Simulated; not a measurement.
# Cs2InPd: a trial structure relaxed, part 3 of 3

Where does this trial cell of Cs2InPd go when cell and atoms are let free?

DFT PBE, scalar-relativistic, plane waves, PAW. The steps go on from the part before.

**5. Final relaxation**

The end of the coarse run is made exact in the group found at a tolerance of 0.06 Å and reduced to its primitive cell.

Input file input.yaml:

```yaml
crystal:
  lattice:
    - [5.0643412088, 0.0, 0.0]
    - [0.0, 5.0643412088, 0.0]
    - [0.0, 0.0, 9.8002116069]
  atoms:
    - { symbol: Cs, position: [0.0, 0.0, 0.9061849694] }
    - { symbol: Cs, position: [0.5, 0.5, 0.5103309995] }
    - { symbol: In, position: [0.0, 0.0, 0.309000568] }
    - { symbol: Pd, position: [0.0, 0.0, 0.5720487131] }
basis:
  ecutwfc: 420
kpoints:
  mp_grid: { grid: [10, 10, 6] }
hamiltonian:
  xc: pbe
scf:
  occupations: { method: gaussian, width: 0.1 }
output:
  forces: true
  stress: true
  eigenvalues: true
relax:
  adjacent_minimum: "off"
  f_tol: 0.01
  max_steps: 80
  cell: { stress_tol: 0.05 }
```

Run with:

```sh
dft run input.yaml --threads 1 --pin off --max-ram 2560MiB --backend cpu --events-out ev --progress --plain --runs-dir out
```

Log:

```text
Warning: RAYON_NUM_THREADS=1 ignored (pool sized by the plan → 1); use --threads N
Engine: dft, aarch64-unknown-linux-gnu
Pseudopotentials: kind: paw
Pseudopotential: Cs, paw, valence charge 9, recommended cutoff 420 eV (normal), Cs.paw
Pseudopotential: In, paw, valence charge 13, recommended cutoff 420 eV (normal), In.paw
Pseudopotential: Pd, paw, valence charge 18, recommended cutoff 420 eV (normal), Pd.paw
Functional definition: PBE
  parameter kappa = 0.804
  parameter beta = 0.06672455060314922
  exchange = pbe_x(kappa = kappa, mu = beta*pi^2/3)
  correlation = pbe_c(beta = beta)
Crystal: 4 atoms, lattice volume = 251.351 Å³
Basis set: ecut = 420 eV, 4885 PW (Γ), exchange–correlation on 72×72×144 points (8 copies of the dense FFT grid, shifted against one another)
Bands: 30, of which v1, the nominal top of the filled ones, is band 25 counted from 1 (24 counted from 0)
Symmetry: 8 space group operations
Space group: P4mm (ITA 99), of the structure as read, at distance tolerance 6.3e-5 Å
k-points: 84 of 600 (time reversal used)
Non-local potential: Cs, projectors of the file, l = 0: 3, l = 1: 2, l = 2: 2, l = 3: 2
Non-local potential: In, projectors of the file, l = 0: 2, l = 1: 2, l = 2: 2, l = 3: 2
Non-local potential: Pd, projectors of the file, l = 0: 2, l = 1: 2, l = 2: 2, l = 3: 1
PAW form: soft (Blöchl's): semilocal exchange-correlation on the pseudo side does not see the compensation charge
PAW one-centre angular grid: Cs, 194 points (default); XC on 64 Gauss nodes
PAW one-centre angular grid: In, 590 points (default); XC on 64 Gauss nodes
PAW one-centre angular grid: Pd, 590 points (default); XC on 64 Gauss nodes
Initial density: superposition of atomic densities (neutral atoms: chi_scale 0, normalization atom), corrected by the library's trained network
Initial wavefunctions: pseudopotential atomic-orbital guess
Functional: x = pbe(κ = 0.804, μ = 0.2195149727645171), c = pbe(β = 0.06672455060314922)
SCF iter   1: F=—  HF=-23911.514904 eV  |F-HF|=—  |Δ(HF+E_count)|=         —  Δρ=2.39e-3  dr2=9.09e-2  ethr=1.77e-3  ⟨swp⟩=7.6  Hψ=11656  notcnv=0
preconditioner: auto → LDOS  [metal: Δε(μ)=0.003 eV  Ē_g=9.317 eV  σ=0.100 eV  W_gap=0.01  n_scr=38 (ndim 8)  ℏωp=14.2 eV  f_vac=0.225  D(μ)=2.86/eV (n_scr^D=16)  β→1.0]
SCF iter   2: F=—  HF=-23911.506192 eV  |F-HF|=—  |Δ(HF+E_count)|=   8.71e-3  Δρ=1.98e-3  dr2=2.13e-2  ethr=1.86e-4  ⟨swp⟩=2.4  Hψ=4213  notcnv=0  defer=59
SCF iter   3: F=—  HF=-23911.505920 eV  |F-HF|=—  |Δ(HF+E_count)|=   2.72e-4  Δρ=1.49e-3  dr2=1.34e-2  ethr=4.35e-5  ⟨swp⟩=2.0  Hψ=4434  notcnv=0  defer=59
SCF iter   4: F=—  HF=-23911.504413 eV  |F-HF|=—  |Δ(HF+E_count)|=   1.51e-3  Δρ=4.23e-4  dr2=1.82e-3  ethr=2.73e-5  ⟨swp⟩=2.0  Hψ=2847  notcnv=0  defer=59
SCF iter   5: F=—  HF=-23911.504355 eV  |F-HF|=—  |Δ(HF+E_count)|=   5.77e-5  Δρ=2.40e-4  dr2=2.41e-4  ethr=3.71e-6  ⟨swp⟩=2.0  Hψ=3148  notcnv=0  defer=59
SCF iter   6: F=—  HF=-23911.504376 eV  |F-HF|=—  |Δ(HF+E_count)|=   2.07e-5  Δρ=1.06e-4  dr2=4.75e-5  ethr=4.92e-7  ⟨swp⟩=2.7  Hψ=4344  notcnv=0  defer=59
SCF iter   7: F=—  HF=-23911.504465 eV  |F-HF|=—  |Δ(HF+E_count)|=   8.96e-5  Δρ=2.20e-5  dr2=6.40e-6  ethr=9.70e-8  ⟨swp⟩=2.0  Hψ=3629  notcnv=0  defer=61
SCF iter   8: F=—  HF=-23911.504467 eV  |F-HF|=—  |Δ(HF+E_count)|=   1.47e-6  Δρ=1.10e-5  dr2=8.60e-7  ethr=1.31e-8  ⟨swp⟩=2.3  Hψ=3560  notcnv=0  defer=61
SCF iter   9: F=-23911.504467 eV  HF=-23911.504467 eV  |F-HF|=6.64e-9  |Δ(HF+E_count)|=   2.76e-7  Δρ=4.67e-6  dr2=7.49e-8  ethr=2.04e-10  ⟨swp⟩=8.8  Hψ=13472  notcnv=0
SCF 1 converged in 9 iterations: F = -23911.504467 eV  dr2 = 7.49e-8
relax step   1: F+E_penalty+E_count = -23911.50446714 eV  Δ(F+E_penalty+E_count) = +0.000e0 eV  max|allowed force component| = 2.796e-2 eV/Å  Δτ_max = 0.0000 Å  P = -0.086 GPa  Ω = 251.351 Å³  (9 SCF iters, dr2 threshold 1.00e-7 eV, accepted)
Crystal: 4 atoms, lattice volume = 250.674 Å³
Initial density: handed on by an earlier stage of this run
Initial wavefunctions: those handed on with the density
iter 1 solved again at ethr=7.53e-7 eV; its pass at ethr=3.10e-3 eV (dr2=3.69e-4 eV) is discarded
SCF iter   1: F=—  HF=-23911.505986 eV  |F-HF|=—  |Δ(HF+E_count)|=         —  Δρ=2.70e-4  dr2=3.43e-4  ethr=7.53e-7  ⟨swp⟩=3.0  Hψ=14399  notcnv=0
preconditioner: auto → LDOS  [metal: Δε(μ)=0.007 eV  Ē_g=9.371 eV  σ=0.100 eV  W_gap=0.04  n_scr=38 (ndim 8)  ℏωp=14.3 eV  f_vac=0.218  D(μ)=3.18/eV (n_scr^D=16)  β→1.0]
SCF iter   2: F=—  HF=-23911.505981 eV  |F-HF|=—  |Δ(HF+E_count)|=   4.64e-6  Δρ=2.89e-4  dr2=2.64e-4  ethr=7.00e-7  ⟨swp⟩=2.7  Hψ=4375  notcnv=0
SCF iter   3: F=—  HF=-23911.505942 eV  |F-HF|=—  |Δ(HF+E_count)|=   3.96e-5  Δρ=8.29e-5  dr2=2.44e-5  ethr=5.38e-7  ⟨swp⟩=2.7  Hψ=4373  notcnv=0
SCF iter   4: F=—  HF=-23911.506032 eV  |F-HF|=—  |Δ(HF+E_count)|=   9.07e-5  Δρ=1.11e-5  dr2=1.91e-6  ethr=4.99e-8  ⟨swp⟩=2.0  Hψ=2954  notcnv=0
SCF iter   5: F=—  HF=-23911.506033 eV  |F-HF|=—  |Δ(HF+E_count)|=   1.99e-7  Δρ=8.05e-6  dr2=5.62e-7  ethr=3.90e-9  ⟨swp⟩=2.0  Hψ=4072  notcnv=0
SCF iter   6: F=-23911.506032 eV  HF=-23911.506032 eV  |F-HF|=3.20e-8  |Δ(HF+E_count)|=   4.58e-8  Δρ=2.62e-6  dr2=7.07e-8  ethr=4.30e-10  ⟨swp⟩=6.4  Hψ=10748  notcnv=0
SCF 2 converged in 6 iterations: F = -23911.506032 eV  dr2 = 7.07e-8
relax step   2: F+E_penalty+E_count = -23911.50603243 eV  Δ(F+E_penalty+E_count) = -1.565e-3 eV  max|allowed force component| = 3.655e-2 eV/Å  Δτ_max = 0.0063 Å  P = -0.063 GPa  Ω = 250.674 Å³  energy of the carried Pulay correction = +3.898e-5 eV  (6 SCF iters, dr2 threshold 2.11e-7 eV, accepted)
Crystal: 4 atoms, lattice volume = 247.915 Å³
Basis set: ecut = 420 eV, 4797 PW (Γ), exchange–correlation on 72×72×144 points (8 copies of the dense FFT grid, shifted against one another)
iter 1 solved again at ethr=1.89e-5 eV; its pass at ethr=3.10e-3 eV (dr2=9.27e-3 eV) is discarded
SCF iter   1: F=—  HF=-23911.510681 eV  |F-HF|=—  |Δ(HF+E_count)|=         —  Δρ=1.46e-3  dr2=9.34e-3  ethr=1.89e-5  ⟨swp⟩=1.6  Hψ=13868  notcnv=0
preconditioner: auto → LDOS  [metal: Δε(μ)=0.013 eV  Ē_g=9.392 eV  σ=0.100 eV  W_gap=0.07  n_scr=38 (ndim 8)  ℏωp=14.3 eV  f_vac=0.215  D(μ)=3.37/eV (n_scr^D=16)  β→1.0]
SCF iter   2: F=—  HF=-23911.511228 eV  |F-HF|=—  |Δ(HF+E_count)|=   5.47e-4  Δρ=1.34e-3  dr2=9.41e-3  ethr=1.89e-5  ⟨swp⟩=2.0  Hψ=4497  notcnv=0
SCF iter   3: F=—  HF=-23911.509223 eV  |F-HF|=—  |Δ(HF+E_count)|=   2.01e-3  Δρ=1.56e-4  dr2=1.69e-4  ethr=1.89e-5  ⟨swp⟩=2.0  Hψ=3114  notcnv=0
SCF iter   4: F=—  HF=-23911.509235 eV  |F-HF|=—  |Δ(HF+E_count)|=   1.16e-5  Δρ=6.42e-5  dr2=6.58e-5  ethr=3.45e-7  ⟨swp⟩=2.0  Hψ=3905  notcnv=0
SCF iter   5: F=—  HF=-23911.509335 eV  |F-HF|=—  |Δ(HF+E_count)|=   1.01e-4  Δρ=9.36e-5  dr2=3.15e-5  ethr=1.34e-7  ⟨swp⟩=2.0  Hψ=4080  notcnv=0
SCF iter   6: F=—  HF=-23911.509330 eV  |F-HF|=—  |Δ(HF+E_count)|=   5.76e-6  Δρ=2.40e-5  dr2=3.73e-6  ethr=6.44e-8  ⟨swp⟩=2.0  Hψ=4063  notcnv=0
SCF iter   7: F=—  HF=-23911.509330 eV  |F-HF|=—  |Δ(HF+E_count)|=   7.85e-8  Δρ=1.15e-5  dr2=5.07e-7  ethr=7.62e-9  ⟨swp⟩=2.0  Hψ=3081  notcnv=0
SCF iter   8: F=-23911.509330 eV  HF=-23911.509330 eV  |F-HF|=2.61e-8  |Δ(HF+E_count)|=   7.06e-8  Δρ=3.11e-6  dr2=5.89e-8  ethr=2.36e-10  ⟨swp⟩=6.9  Hψ=11695  notcnv=0
SCF 3 converged in 8 iterations: F = -23911.509330 eV  dr2 = 5.89e-8
relax step   3: F+E_penalty+E_count = -23911.50932969 eV  Δ(F+E_penalty+E_count) = -3.297e-3 eV  max|allowed force component| = 4.463e-2 eV/Å  Δτ_max = 0.0184 Å  P = +0.014 GPa  Ω = 247.915 Å³  energy of the carried Pulay correction = +1.987e-4 eV  (8 SCF iters, dr2 threshold 1.16e-7 eV, accepted)
Crystal: 4 atoms, lattice volume = 247.703 Å³
iter 1 solved again at ethr=6.37e-6 eV; its pass at ethr=3.10e-3 eV (dr2=3.12e-3 eV) is discarded
SCF iter   1: F=—  HF=-23911.510240 eV  |F-HF|=—  |Δ(HF+E_count)|=         —  Δρ=8.18e-4  dr2=3.26e-3  ethr=6.37e-6  ⟨swp⟩=2.3  Hψ=11772  notcnv=0
preconditioner: auto → LDOS  [metal: Δε(μ)=0.009 eV  Ē_g=9.402 eV  σ=0.100 eV  W_gap=0.05  n_scr=38 (ndim 8)  ℏωp=14.4 eV  f_vac=0.216  D(μ)=3.40/eV (n_scr^D=16)  β→1.0]
SCF iter   2: F=—  HF=-23911.510529 eV  |F-HF|=—  |Δ(HF+E_count)|=   2.89e-4  Δρ=7.59e-4  dr2=4.25e-3  ethr=6.37e-6  ⟨swp⟩=2.0  Hψ=4504  notcnv=0
SCF iter   3: F=—  HF=-23911.509635 eV  |F-HF|=—  |Δ(HF+E_count)|=   8.93e-4  Δρ=1.27e-4  dr2=8.68e-5  ethr=6.37e-6  ⟨swp⟩=2.0  Hψ=3105  notcnv=0
SCF iter   4: F=—  HF=-23911.509710 eV  |F-HF|=—  |Δ(HF+E_count)|=   7.51e-5  Δρ=4.46e-5  dr2=1.37e-5  ethr=1.77e-7  ⟨swp⟩=2.0  Hψ=3547  notcnv=0
SCF iter   5: F=—  HF=-23911.509710 eV  |F-HF|=—  |Δ(HF+E_count)|=   6.71e-7  Δρ=3.11e-5  dr2=5.50e-6  ethr=2.80e-8  ⟨swp⟩=2.0  Hψ=3922  notcnv=0
SCF iter   6: F=—  HF=-23911.509709 eV  |F-HF|=—  |Δ(HF+E_count)|=   4.71e-7  Δρ=1.27e-5  dr2=7.82e-7  ethr=1.12e-8  ⟨swp⟩=2.0  Hψ=3058  notcnv=0
SCF iter   7: F=-23911.509709 eV  HF=-23911.509709 eV  |F-HF|=3.40e-8  |Δ(HF+E_count)|=   3.56e-8  Δρ=4.58e-6  dr2=8.65e-8  ethr=2.54e-10  ⟨swp⟩=3.6  Hψ=10870  notcnv=0
SCF 4 converged in 7 iterations: F = -23911.509709 eV  dr2 = 8.65e-8
relax step   4: F+E_penalty+E_count = -23911.50970916 eV  Δ(F+E_penalty+E_count) = -3.795e-4 eV  max|allowed force component| = 1.625e-2 eV/Å  Δτ_max = 0.0106 Å  P = +0.007 GPa  Ω = 247.703 Å³  energy of the carried Pulay correction = +2.110e-4 eV  (7 SCF iters, dr2 threshold 1.25e-7 eV, accepted)
Crystal: 4 atoms, lattice volume = 247.665 Å³
iter 1 solved again at ethr=5.86e-6 eV; its pass at ethr=3.10e-3 eV (dr2=2.87e-3 eV) is discarded
SCF iter   1: F=—  HF=-23911.510252 eV  |F-HF|=—  |Δ(HF+E_count)|=         —  Δρ=6.52e-4  dr2=3.00e-3  ethr=5.86e-6  ⟨swp⟩=1.9  Hψ=10858  notcnv=0
preconditioner: auto → LDOS  [metal: Δε(μ)=0.006 eV  Ē_g=9.403 eV  σ=0.100 eV  W_gap=0.04  n_scr=38 (ndim 8)  ℏωp=14.4 eV  f_vac=0.217  D(μ)=3.43/eV (n_scr^D=16)  β→1.0]
SCF iter   2: F=—  HF=-23911.510384 eV  |F-HF|=—  |Δ(HF+E_count)|=   1.32e-4  Δρ=6.51e-4  dr2=3.14e-3  ethr=5.86e-6  ⟨swp⟩=2.0  Hψ=4503  notcnv=0
SCF iter   3: F=—  HF=-23911.509736 eV  |F-HF|=—  |Δ(HF+E_count)|=   6.48e-4  Δρ=1.10e-4  dr2=6.40e-5  ethr=5.86e-6  ⟨swp⟩=2.0  Hψ=3035  notcnv=0
SCF iter   4: F=—  HF=-23911.509749 eV  |F-HF|=—  |Δ(HF+E_count)|=   1.30e-5  Δρ=4.66e-5  dr2=1.34e-5  ethr=1.31e-7  ⟨swp⟩=2.1  Hψ=3571  notcnv=0
SCF iter   5: F=—  HF=-23911.509817 eV  |F-HF|=—  |Δ(HF+E_count)|=   6.78e-5  Δρ=2.74e-5  dr2=3.74e-6  ethr=2.73e-8  ⟨swp⟩=2.0  Hψ=3907  notcnv=0
SCF iter   6: F=—  HF=-23911.509817 eV  |F-HF|=—  |Δ(HF+E_count)|=   3.02e-7  Δρ=9.57e-6  dr2=5.25e-7  ethr=7.64e-9  ⟨swp⟩=2.0  Hψ=3033  notcnv=0
SCF iter   7: F=—  HF=-23911.509817 eV  |F-HF|=—  |Δ(HF+E_count)|=   7.28e-9  Δρ=4.22e-6  dr2=8.11e-8  ethr=1.07e-9  ⟨swp⟩=2.0  Hψ=3916  notcnv=0
SCF iter   8: F=-23911.509817 eV  HF=-23911.509817 eV  |F-HF|=4.69e-10  |Δ(HF+E_count)|=   4.61e-9  Δρ=1.27e-6  dr2=1.18e-8  ethr=3.37e-11  ⟨swp⟩=5.1  Hψ=9417  notcnv=0
SCF 5 converged in 8 iterations: F = -23911.509817 eV  dr2 = 1.18e-8
relax step   5: F+E_penalty+E_count = -23911.50981663 eV  Δ(F+E_penalty+E_count) = -1.075e-4 eV  max|allowed force component| = 1.207e-3 eV/Å  Δτ_max = 0.0117 Å  P = +0.001 GPa  Ω = 247.665 Å³  energy of the carried Pulay correction = +2.133e-4 eV  (8 SCF iters, dr2 threshold 1.65e-8 eV, accepted)
Initial wavefunctions: pseudopotential atomic-orbital guess (no wavefunctions were taken with the density)
iter 1 solved again at ethr=3.61e-7 eV; its pass at ethr=3.10e-3 eV (dr2=1.77e-4 eV) is discarded
SCF iter   1: F=—  HF=-23911.509378 eV  |F-HF|=—  |Δ(HF+E_count)|=         —  Δρ=2.85e-5  dr2=2.68e-7  ethr=3.61e-7  ⟨swp⟩=3.3  Hψ=19035  notcnv=0
preconditioner: auto → LDOS  [metal: Δε(μ)=0.011 eV  Ē_g=9.399 eV  σ=0.100 eV  W_gap=0.06  n_scr=38 (ndim 8)  ℏωp=14.4 eV  f_vac=0.217  D(μ)=3.41/eV (n_scr^D=16)  β→1.0]
SCF iter   2: F=—  HF=-23911.509536 eV  |F-HF|=—  |Δ(HF+E_count)|=   1.57e-4  Δρ=9.06e-6  dr2=1.82e-7  ethr=5.47e-10  ⟨swp⟩=2.6  Hψ=4725  notcnv=0
SCF iter   3: F=—  HF=-23911.509536 eV  |F-HF|=—  |Δ(HF+E_count)|=   7.96e-8  Δρ=5.01e-6  dr2=6.61e-8  ethr=3.70e-10  ⟨swp⟩=2.0  Hψ=4581  notcnv=0
SCF iter   4: F=—  HF=-23911.509536 eV  |F-HF|=—  |Δ(HF+E_count)|=   3.61e-8  Δρ=1.35e-6  dr2=4.43e-9  ethr=1.35e-10  ⟨swp⟩=2.0  Hψ=2948  notcnv=0
SCF iter   5: F=—  HF=-23911.509536 eV  |F-HF|=—  |Δ(HF+E_count)|=   2.08e-9  Δρ=3.39e-7  dr2=3.84e-10  ethr=9.04e-12  ⟨swp⟩=2.0  Hψ=4046  notcnv=0
SCF iter   6: F=—  HF=-23911.509536 eV  |F-HF|=—  |Δ(HF+E_count)|=  1.96e-10  Δρ=8.62e-8  dr2=5.55e-11  ethr=1.00e-12  ⟨swp⟩=2.0  Hψ=4041  notcnv=0
SCF iter   7: F=-23911.509536 eV  HF=-23911.509536 eV  |F-HF|=7.28e-12  |Δ(HF+E_count)|=  5.09e-11  Δρ=3.90e-8  dr2=1.19e-11  ethr=1.00e-12  ⟨swp⟩=5.6  Hψ=9656  notcnv=0
SCF 6 converged in 7 iterations: F = -23911.509536 eV  dr2 = 1.19e-11
relax step   6: F+E_penalty+E_count = -23911.50953568 eV  Δ(F+E_penalty+E_count) = +2.809e-4 eV  max|allowed force component| = 1.308e-3 eV/Å  Δτ_max = 0.0000 Å  P = +0.002 GPa  Ω = 247.665 Å³  stress off target by 2.39e-3 GPa  SCF on the basis re-selected at this cell (its energy is not comparable with the rows above)  (7 SCF iters)
basis re-selected at this cell: Δ(F+E_penalty+E_count) = +2.809e-4 eV, ΔP = +0.001 GPa vs the last step (what re-selecting the basis moved, of the pressure what is left beyond the Pulay correction that the steps carried, after the strain that the cell walked since its last selection, with what the two solves' SCF thresholds leave and, on support functions, any second-order correction that the steps lacked; it is no measure of the basis error at this ecutwfc). This SCF's stress stands 2.39e-3 GPa from its target on what of the cell is left free (relax.cell.stress_tol is 5.00e-2 GPa) and its largest allowed force component is 1.31e-3 eV/Å (relax.f_tol is 1.00e-2 eV/Å): within both
SCF converged after 7 iterations
Free energy (F): -23911.509536 eV
Harris-Foulkes:  -23911.509536 eV  (|F-HF|=7.28e-12)
Internal energy: -23911.492501 eV  (E = F + TS)
E sigma→0 (E₀):  -23911.501018 eV
Entropy (-TS):   -0.017035 eV (-4.259 meV/atom)
Fermi energy:    3.891965 eV
--- Per-component energies (eV) ---
  E_band       = -653.134303
  E_kinetic    = 1042.222489
  E_local      = -7446.580813  (includes V_loc(G=0)·N_el)
  E_nonlocal   = 644.161430
  E_hartree    = 3170.272354
  E_xc         = -731.136853
  E_vxc        = -561.217465  (∫ρ·V_xc dr)
  E_paw        = -18036.887503  (= ΣΔE_a)
  E_vpaw       = -672.264729  (= ΣTr[D̂ρ^β])
  E_aug_tail   = 0.000230  (compensation charges beyond the density's cutoff)
  E_ewald      = -2553.543835
  E_smearing   = -0.017035  (= −TS)
  E_closure    = -0.000000  (closes the sum)
  Σ components = -23911.509536   (vs F -23911.509536, Δ=0.00e0)
--- Forces (eV/Å), atoms counted from 1 ---
  atom   1  Cs     0.00000000     0.00000000     0.00004983
  atom   2  Cs    -0.00000000     0.00000000    -0.00072888
  atom   3  In     0.00000000     0.00000000    -0.00063373
  atom   4  Pd     0.00000000     0.00000000     0.00130678
  max |Σ_I F_I| component: 6.00e-6 eV/Å
--- Stress (GPa, compression-positive) ---
        0.002039       0.000000      -0.000000
        0.000000       0.002039       0.000000
       -0.000000       0.000000       0.002385
  P = ⅓ Tr σ = 0.0022 GPa (0.022 kbar)
--- Band table (eV; the first three rows and the last of 84) ---
  k-point 0: bands = ["-79.3521", "-45.3381", "-45.0174", "-45.0174", "-19.6051", "-18.2512", "-10.8365", "-10.8358", "-10.7413", "-10.7221", "-10.7221", "-6.4254", "-6.4236", "-6.4236", "-5.2537", "-5.0181", "-5.0181", "-1.4389", "1.9802", "2.0347", "2.0347", "2.2534", "2.3627", "2.7682", "3.4263", "5.4093", "5.7142", "5.7142", "5.8545", "7.1720"]
  k-point 1: bands = ["-79.3521", "-45.3381", "-45.0174", "-45.0174", "-19.6051", "-18.2512", "-10.8365", "-10.8358", "-10.7415", "-10.7221", "-10.7221", "-6.4249", "-6.4237", "-6.4237", "-5.2547", "-5.0181", "-5.0181", "-1.4169", "1.9575", "2.0370", "2.0370", "2.2535", "2.3627", "2.5354", "3.6787", "5.4111", "5.6815", "5.6815", "5.8588", "7.1389"]
  k-point 2: bands = ["-79.3521", "-45.3381", "-45.0174", "-45.0174", "-19.6051", "-18.2512", "-10.8365", "-10.8358", "-10.7420", "-10.7221", "-10.7221", "-6.4240", "-6.4237", "-6.4237", "-5.2568", "-5.0182", "-5.0182", "-1.3710", "1.8761", "2.0415", "2.0415", "2.2536", "2.2936", "2.3627", "4.0010", "5.3609", "5.6212", "5.6212", "5.8679", "7.0774"]
  k-point 83: bands = ["-79.3521", "-45.3381", "-45.0175", "-45.0175", "-19.5939", "-18.2385", "-10.8394", "-10.8275", "-10.7393", "-10.7238", "-10.7238", "-6.5492", "-6.5492", "-6.3891", "-5.1979", "-5.1741", "-5.1741", "-0.9624", "1.9353", "1.9353", "2.0000", "2.3932", "2.5757", "3.1681", "4.0764", "4.0764", "4.9920", "5.8558", "5.8558", "6.6164"]
--- Relaxed structure (5 steps of the walk, 5 accepted, 1 SCFs on fresh bases) ---
  F+E_penalty+E_count = -23911.50953568 eV   max|allowed force component| = 1.308e-3 eV/Å   (the final SCF, on the basis selected at the relaxed cell)
  cell:  # Å, volume = 247.6645 Å³
    - [5.075224986561927, 0.0, -3.469652650549344e-32]
    - [0.0, 5.075224986561927, 0.0]
    - [-6.714265247124245e-32, 0.0, 9.615085778964122]
  atoms:
    - { symbol: Cs, position: [1.2472398884788404e-33, 0.0, 0.9057486079193595] }
    - { symbol: Cs, position: [0.5, 0.5, 0.5090149093234299] }
    - { symbol: In, position: [-1.3720232979979245e-33, 0.0, 0.30718535897938504] }
    - { symbol: Pd, position: [3.202774177656479e-34, 0.0, 0.5756163737778256] }
```

Wall time 5.1 min (1 thread of Arm Neoverse V2, shared host); peak memory 0.79 GiB.

Relaxation path:

| step | energy from step 1 (eV/cell) | largest force component (eV/Å) | pressure (GPa) | volume (Å³) |
| --- | --- | --- | --- | --- |
| 1 | 0.0000 | 0.0280 | -0.09 | 251.35 |
| 2 | -0.0016 | 0.0365 | -0.06 | 250.67 |
| 3 | -0.0049 | 0.0446 | 0.01 | 247.91 |
| 4 | -0.0052 | 0.0163 | 0.01 | 247.70 |
| 5 | -0.0053 | 0.0012 | 0.00 | 247.66 |
| 6 | -0.0051 | 0.0013 | 0.00 | 247.66 |

Step 1 is the start. Step 6 repeats the geometry before it on a plane-wave basis chosen anew for that cell, so its energy need not be comparable with the rows above.

|  | before | after | change |
| --- | --- | --- | --- |
| a (Å) | 5.064 | 5.075 | +0.2 % |
| b (Å) | 5.064 | 5.075 | +0.2 % |
| c (Å) | 9.800 | 9.615 | -1.9 % |
| volume (Å³/atom) | 62.84 | 61.92 | -1.5 % |
| shortest distance (Å) | 2.578 | 2.581 | +0.1 % |
| space group (0.01 Å) | P4mm | P4mm | same |

The run keeps the 8 symmetry operations of the start, so it could not have lowered the symmetry.

**6. What came out**

The summary covers parts 1 to 3. Changes of volume or cell count from the first structure of part 1.

| quantity | value |
| --- | --- |
| symmetry at the end (tolerance 0.05 Å) | space group P4mm (No. 99) |
| conventional cell | a = 5.075 Å, b = 5.075 Å, c = 9.615 Å, α = 90.00°, β = 90.00°, γ = 90.00° |
| volume | 61.92 Å³/atom |
| energy over the elements | +0.18 eV/atom |
| gap on the mesh | none (metal) |

In words: The space group P4mm (No. 99) is kept, and the volume per atom grows by 71.3 % from the first guess. With a positive formation energy it can't be a ground state. No finished test with a distortion of lower symmetry is shown, so the end may be a saddle point. Where forces pass 15 eV/Å atoms stand far too close, the PAW spheres overlap strongly and those numbers are rough. Other magnetic orders were not searched.
